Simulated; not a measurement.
The system is BiS.

```
Bi S
1.0
     4.00294    0.00000    0.00000
     0.00000    4.00294    0.00000
     0.00000    0.00000    4.00294
Bi S
1 1
Direct
  0.50000 0.50000 0.50000
  0.00000 0.00000 0.00000
```

The cell was built by a generator and needn't be a form met in nature.

```yaml
Program: an electronic-structure code
Task: relaxation of cell and atoms
Functional: PBEsol0
Potentials_or_basis: built-in PAW
Cutoff: "420 eV (not typed: the program's choice for these potentials)"
k_mesh: 4 × 4 × 4
Occupations: fermi-dirac, width 0.05 eV
Spin: no spin polarisation
```

At the start: volume 32.07 Å³/atom.

Q: Where does the relaxation end?

A: It ends after 8 steps and the volume is 21.47 Å³/atom (-33.1 %); space group Pm-3m (No. 221, to 0.05 Å).

Step by step:
```csv
step,energy change (eV),largest force (eV/Å),volume (Å³)
1,0.0000,0.0000,64.14
2,-0.7872,0.0000,55.21
3,-1.2889,0.0000,47.15
4,-1.3772,0.0000,41.96
5,-1.3833,0.0000,43.24
6,-1.3840,0.0000,42.91
7,-1.3840,0.0000,42.93
8,-1.3815,0.0000,42.93
```

Final structure:
```yaml
crystal:
  lattice:
    - [3.50158, 0.00000, 0.00000]
    - [0.00000, 3.50158, 0.00000]
    - [0.00000, 0.00000, 3.50158]
  atoms:
    - { symbol: Bi, position: [0.50000, 0.50000, 0.50000] }
    - { symbol: S, position: [0.00000, 0.00000, 0.00000] }
```

Caveat: the k mesh is coarse (spacing up to 0.39 Å⁻¹), so the values aren't converged, least of all with exact exchange; the volume moved by over 15 %; the plane-wave basis is chosen anew once the cell has moved, so the energies of steps on either side of that aren't comparable; the PAW data sets come from PBE, with cores solved anew for the run's functional, which leaves a small shift of forces and pressure.

Cost: the PBEsol0 cell relaxation behind this (2 atoms in its input) took 51 s on one NVIDIA H100 GPU, with 2 threads of AMD EPYC 7R13 (Zen 3). The host was shared, so the time is rough. The program was a development build.
